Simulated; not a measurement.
# Si₂H₈ (built from SMILES [SiH4].[SiH4]): search for a transition state

Aim: find the saddle point of a four-centre ligand exchange that is to form Si1–Si7, H2–H6 and break Si1–H2, H6–Si7, prove it by its vibrations, and relax downhill on both sides to see what it joins.

Computed with an electronic-structure code, Gaussian basis. Level: PBE0-D4, def2-SVP first, then def2-TZVP.

152 further runs of the same task are left out: 152 set aside as unsound or not needed.

## (1) Starting geometry

The guess: 10 atoms, charge 0, spin multiplicity 1.

Atoms are counted from 1 here; the program's logs count them from 0.

Bond lengths: Si1–H3 1.496 Å, Si1–H4 1.443 Å, Si1–H5 1.443 Å, Si7–H8 1.459 Å, Si7–H9 1.461 Å, Si7–H10 1.462 Å. Angles: H3–Si1–H4 103.0°, H3–Si1–H5 103.0°, H4–Si1–H5 135.3°, H8–Si7–H9 105.2°, H8–Si7–H10 104.8°, H9–Si7–H10 108.0°.

Geometry (Å):

```mol
H8Si2
  3D, bonds by distance, orders not assigned

 10  6  0  0  0  0  0  0  0  0999 V2000
   -0.2435   -1.1616   -0.4456 Si  0  0
    1.5595   -1.2443    0.6806 H   0  0
   -1.5116   -1.0983   -1.2368 H   0  0
    0.7659   -1.3336   -1.4629 H   0  0
   -0.6367   -1.8820    0.7418 H   0  0
    0.8995   -0.1068    0.5421 H   0  0
   -0.0920    1.3004    0.2649 Si  0  0
   -1.2870    1.6466   -0.4977 H   0  0
   -0.3968    1.6736    1.6441 H   0  0
    0.9428    2.2059   -0.2304 H   0  0
  1  3  8  0
  1  4  8  0
  1  5  8  0
  7  8  8  0
  7  9  8  0
  7 10  8  0
M  END
```

Distances that are to change: Si1–Si7 2.57 Å, H2–H6 1.32 Å, Si1–H2 2.13 Å, H6–Si7 1.74 Å.

## (2) Relaxing the guess with the reacting distances held

Contents of hold/in.yaml:

```yaml
crystal:
  periodic: [false, false, false]
  atoms:
    - {symbol: Si, position_ang: [-0.243500, -1.161600, -0.445600]}
    - {symbol: H, position_ang: [1.559500, -1.244300, 0.680600]}
    - {symbol: H, position_ang: [-1.511600, -1.098300, -1.236800]}
    - {symbol: H, position_ang: [0.765900, -1.333600, -1.462900]}
    - {symbol: H, position_ang: [-0.636700, -1.882000, 0.741800]}
    - {symbol: H, position_ang: [0.899500, -0.106800, 0.542100]}
    - {symbol: Si, position_ang: [-0.092000, 1.300400, 0.264900]}
    - {symbol: H, position_ang: [-1.287000, 1.646600, -0.497700]}
    - {symbol: H, position_ang: [-0.396800, 1.673600, 1.644100]}
    - {symbol: H, position_ang: [0.942800, 2.205900, -0.230400]}
basis:
  gaussian: {orbitals: def2-SVP}
hamiltonian: {xc: pbe0, dispersion: d4}
relax: {f_tol: 0.04, max_steps: 150, escape_saddle: false, constraints: [{distance: [0, 6]}, {distance: [1, 5]}, {distance: [0, 1]}, {distance: [5, 6]}]}
```

Run with:

```sh
dft run in.yaml --threads 2 --pin off --events-out ev --progress --plain --max-ram 4352MiB
```

After this run come: Force constants to start from; Saddle search in the small basis; Saddle search in triple zeta; Vibrations at the point found; Relaxing after a step of 0.30 Å one way along the mode; Relaxing after a step of 0.30 Å the other way along the mode.

What does the calculation give? Wanted: imaginary mode; barrier from the start side; barrier from the end side; energy of the step; pairs that change; zero-point energy at the saddle.

The runs gave:

| quantity | value |
| --- | --- |
| imaginary mode | 1609i cm⁻¹ |
| barrier from the start side | 289.3 kJ/mol |
| barrier from the end side | 277.2 kJ/mol |
| energy of the step | +12.1 kJ/mol |
| pairs that change | Si1–Si7 formed, H2–H6 formed, Si1–H2 broken, H6–Si7 broken |
| zero-point energy at the saddle | 1.682 eV |

One imaginary mode, 1609i cm⁻¹, makes this a first-order saddle. Going downhill both ways gives the intended start and end. At PBE0-D4/def2-TZVP the electronic barrier is 289.3 kJ/mol, about 117 kT at 298 K, and the step runs 12.1 kJ/mol uphill. With so stiff a mode tunnelling counts: Wigner's rough correction is a factor of 3.5 at 298 K. Lower complexes than these ends may exist.

Run times: 160 of the runs behind this (inputs of 2 to 10 atoms) needed 0.1 to 73 s of wall time each (median 1.7 s), on 2 threads of Arm Neoverse V2. Among them: PBE0-D4/def2-SVP (5 runs, 10 atoms), 0.75 to 43 s each; PBE0-D4/def2-TZVP relaxation (4 runs, 2 to 8 atoms), 0.15 to 5.5 s each; PBE0-D4/def2-TZVP (2 runs, 10 atoms), 24 to 40 s each; PBE0-D4/def2-TZVP vibrational analysis (7 runs, 2 to 10 atoms), 0.2 to 73 s each. This isn't a like-for-like benchmark. The hosts were shared with other jobs. The program was a development build.
